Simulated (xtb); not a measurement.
**GFN1-xTB run of C2H6OSi2 (SMILES O=C1C[SiH]1[SiH3])**

What is the vertical ionisation energy of C2H6OSi2 at GFN1-xTB? 

The results are computed with xtb 6.7.1.

### Step 1. The system as given

C2H6OSi2 has 11 atoms, charge 0, and is taken as a singlet. As SMILES, `O=C1C[SiH]1[SiH3]`. The coordinates come from a GFN2-xTB relaxation.

Bond lengths: O1–C2 1.195 Å, C2–C3 1.485 Å, C2–Si4 1.893 Å, C3–Si4 1.928 Å, Si4–Si5 2.291 Å, C3–H6 1.083 Å, C3–H7 1.083 Å, Si4–H8 1.462 Å, Si5–H9 1.464 Å, Si5–H10 1.464 Å, Si5–H11 1.466 Å. Some angles: O1–C2–C3 139.7°, O1–C2–Si4 151.9°, C3–C2–Si4 68.4°, C2–C3–Si4 65.9°, C2–Si4–C3 45.7°, C2–Si4–Si5 122.9°, C3–Si4–Si5 118.6°, C2–C3–H6 114.4°, C2–C3–H7 115.1°, Si4–C3–H6 120.5°.

### Step 2. The charge distribution at GFN1-xTB

Contents of detailed.inp:

```
$cube
   step=0.5
$write
   density=true
$end
```

Contents of mol.xyz:

```xyz
11

O     -2.72368000    -0.86802000    -0.40713000
C     -1.70442000    -0.24731000    -0.46954000
C     -1.21070000     1.14022000    -0.28194000
Si     0.16241000    -0.12623000    -0.75799000
Si     1.70869000    -0.71637000     0.82605000
H     -1.29027000     1.51020000     0.73300000
H     -1.60627000     1.86716000    -0.97998000
H      0.44305000     0.01735000    -2.18527000
H      1.15068000    -1.64144000     1.81451000
H      2.83057000    -1.37657000     0.15674000
H      2.23995000     0.44100000     1.55154000
```

On the command line:

```
xtb mol.xyz --sp --gfn1 --input detailed.inp --parallel 1 > out.txt
```

The log of the run:

```text
* xtb version 6.7.1
[...]
[WARNING] Please study the warnings concerning your input carefully
-1- prog_main_parseArguments: The use of '--gfn1' is discouraged, please use '--gfn 1' next time
########################################################################
[...]
          :  # basis functions                  44          :
[...]
          :  # electrons                        28          :
[...]
          :  Hamiltonian                  GFN1-xTB          :
[...]
          :  net charge                          0          :
          :  unpaired electrons                  0          :
[...]
   *** convergence criteria satisfied after 11 iterations ***
[...]
         ::                     SUMMARY                     ::
         :::::::::::::::::::::::::::::::::::::::::::::::::::::
         :: total energy             -15.767885962955 Eh    ::
         :: gradient norm              0.046602061607 Eh/a0 ::
         :: HOMO-LUMO gap              2.060764410195 eV    ::
         ::.................................................::
         :: SCC energy               -15.929392482020 Eh    ::
         :: -> electrostatic           0.048166211646 Eh    ::
         :: repulsion energy           0.165492870638 Eh    ::
         :: dispersion energy         -0.003986351573 Eh    ::
         :: halogen bond corr.         0.000000000000 Eh    ::
         :: add. restraining           0.000000000000 Eh    ::
         :: total charge               0.000000000000 e     ::
         :::::::::::::::::::::::::::::::::::::::::::::::::::::
[...]
        14        2.0000           -0.3879899             -10.5577 (HOMO)
        15                         -0.3122582              -8.4970 (LUMO)
[...]
     #   Z sym  total        # sym  WBO       # sym  WBO       # sym  WBO
 ---------------------------------------------------------------------------
     1   8 O    2.098 --     2 C    1.824     4 Si   0.141
     2   6 C    3.789 --     1 O    1.824     3 C    0.932     4 Si   0.908
     3   6 C    3.914 --     4 Si   0.993     2 C    0.932     7 H    0.916
                             6 H    0.914
     4  14 Si   4.182 --     5 Si   1.023     3 C    0.993     2 C    0.908
                             8 H    0.892     1 O    0.141
     5  14 Si   3.989 --     4 Si   1.023    10 H    0.907     9 H    0.905
                            11 H    0.905
     6   1 H    0.993 --     3 C    0.914
     7   1 H    0.991 --     3 C    0.916
     8   1 H    0.996 --     4 Si   0.892
     9   1 H    0.990 --     5 Si   0.905
    10   1 H    0.988 --     5 Si   0.907
[...]
          | TOTAL ENERGY              -15.767885962955 Eh   |
          | GRADIENT NORM               0.046602061607 Eh/α |
          | HOMO-LUMO GAP               2.060764410195 eV   |
           -------------------------------------------------
[...]
```

Standard error:

```text
normal termination of xtb
```

It took 0.59 s on 1 thread of AMD EPYC 9R45 (Zen 5), shared host.

Atomic charges (e):

```tsv
atom	Mulliken	CM5
O1	-0.444	-0.485
C2	+0.362	+0.428
C3	-0.231	-0.296
Si4	+0.128	-0.035
Si5	+0.224	-0.029
H6	+0.082	+0.140
H7	+0.086	+0.144
H8	-0.041	+0.045
H9	-0.052	+0.033
H10	-0.058	+0.027
H11	-0.057	+0.028
```

### Step 3. The doublet cation at the same level

Contents of detailed.inp:

```
$chrg 1
$spin 1
$cube
   step=0.4
$write
   density=true
   spin density=true
$end
```

Contents of geom.xyz:

```xyz
11
C2H6OSi2
O     -2.723680    -0.868020    -0.407130
C     -1.704420    -0.247310    -0.469540
C     -1.210700     1.140220    -0.281940
Si     0.162410    -0.126230    -0.757990
Si     1.708690    -0.716370     0.826050
H     -1.290270     1.510200     0.733000
H     -1.606270     1.867160    -0.979980
H      0.443050     0.017350    -2.185270
H      1.150680    -1.641440     1.814510
H      2.830570    -1.376570     0.156740
H      2.239950     0.441000     1.551540
```

On the command line:

```
xtb geom.xyz --gfn 1 --sp -I detailed.inp | tee run.log
```

The log of the run:

```text
* xtb version 6.7.1
[...]
          :  # basis functions                  44          :
[...]
          :  # electrons                        27          :
[...]
          :  Hamiltonian                  GFN1-xTB          :
[...]
          :  net charge                          1          :
          :  unpaired electrons                  1          :
[...]
   *** convergence criteria satisfied after 11 iterations ***
[...]
         ::                     SUMMARY                     ::
         :::::::::::::::::::::::::::::::::::::::::::::::::::::
         :: total energy             -15.279876648676 Eh    ::
         :: gradient norm              0.106374069836 Eh/a0 ::
         :: HOMO-LUMO gap              1.773648323634 eV    ::
         ::.................................................::
         :: SCC energy               -15.441383167741 Eh    ::
         :: -> electrostatic           0.132676628523 Eh    ::
         :: repulsion energy           0.165492870638 Eh    ::
         :: dispersion energy         -0.003986351573 Eh    ::
         :: halogen bond corr.         0.000000000000 Eh    ::
         :: add. restraining           0.000000000000 Eh    ::
         :: total charge               1.000000000000 e     ::
         :::::::::::::::::::::::::::::::::::::::::::::::::::::
[...]
        14        1.0000           -0.5900401             -16.0558 (HOMO)
        15                         -0.5248597             -14.2822 (LUMO)
[...]
     #   Z sym  total        # sym  WBO       # sym  WBO       # sym  WBO
 ---------------------------------------------------------------------------
     1   8 O    2.290 --     2 C    2.008     4 Si   0.116
     2   6 C    3.728 --     1 O    2.008     3 C    0.954     4 Si   0.650
     3   6 C    3.845 --     2 C    0.954     4 Si   0.944     7 H    0.882
                             6 H    0.877
     4  14 Si   3.786 --     3 C    0.944     5 Si   0.915     8 H    0.879
                             2 C    0.650     1 O    0.116
     5  14 Si   3.753 --     4 Si   0.915     9 H    0.877    11 H    0.872
                            10 H    0.872
     6   1 H    0.977 --     3 C    0.877
     7   1 H    0.973 --     3 C    0.882
     8   1 H    0.995 --     4 Si   0.879
     9   1 H    0.990 --     5 Si   0.877
    10   1 H    0.986 --     5 Si   0.872
[...]
          | TOTAL ENERGY              -15.279876648676 Eh   |
          | GRADIENT NORM               0.106374069836 Eh/α |
          | HOMO-LUMO GAP               1.773648323634 eV   |
           -------------------------------------------------
[...]
```

Standard error:

```text
normal termination of xtb
```

Run time: 1.4 s. Hardware: 1 thread of AMD EPYC 9R45 (Zen 5), shared host.

Atomic charges (e):

```tsv
atom	Mulliken	CM5
O1	-0.289	-0.331
C2	+0.445	+0.510
C3	-0.198	-0.263
Si4	+0.424	+0.261
Si5	+0.380	+0.127
H6	+0.142	+0.200
H7	+0.149	+0.206
H8	+0.000	+0.087
H9	-0.021	+0.064
H10	-0.015	+0.070
H11	-0.017	+0.068
```

### Step 4. Outcome

At GFN1-xTB:

| quantity | value |
| --- | --- |
| singlet C2H6OSi2: total energy | -15.76789 Eh |
| singlet C2H6OSi2: dipole moment | 3.98 D |
| singlet C2H6OSi2: HOMO energy | -10.56 eV |
| singlet C2H6OSi2: LUMO energy | -8.50 eV |
| singlet C2H6OSi2: HOMO–LUMO gap | 2.06 eV |
| singlet C2H6OSi2: dispersion energy | -10.47 kJ/mol |
| doublet cation: total energy | -15.27988 Eh |
| doublet cation: HOMO energy (partly filled) | -16.06 eV |
| doublet cation: LUMO energy | -14.28 eV |
| doublet cation: dispersion energy | -10.47 kJ/mol |
| vertical ionisation energy (to the doublet cation) | 13.279 eV |

Removing an electron at fixed nuclei costs 13.28 eV (306 kcal/mol). xTB total energies overstate such differences by several eV unless an empirical shift is taken off; none is applied here. Mulliken charges (singlet C2H6OSi2) run from -0.44 on O1 to +0.36 on C2. Mulliken charges (doublet cation) run from -0.29 on O1 to +0.44 on C2.
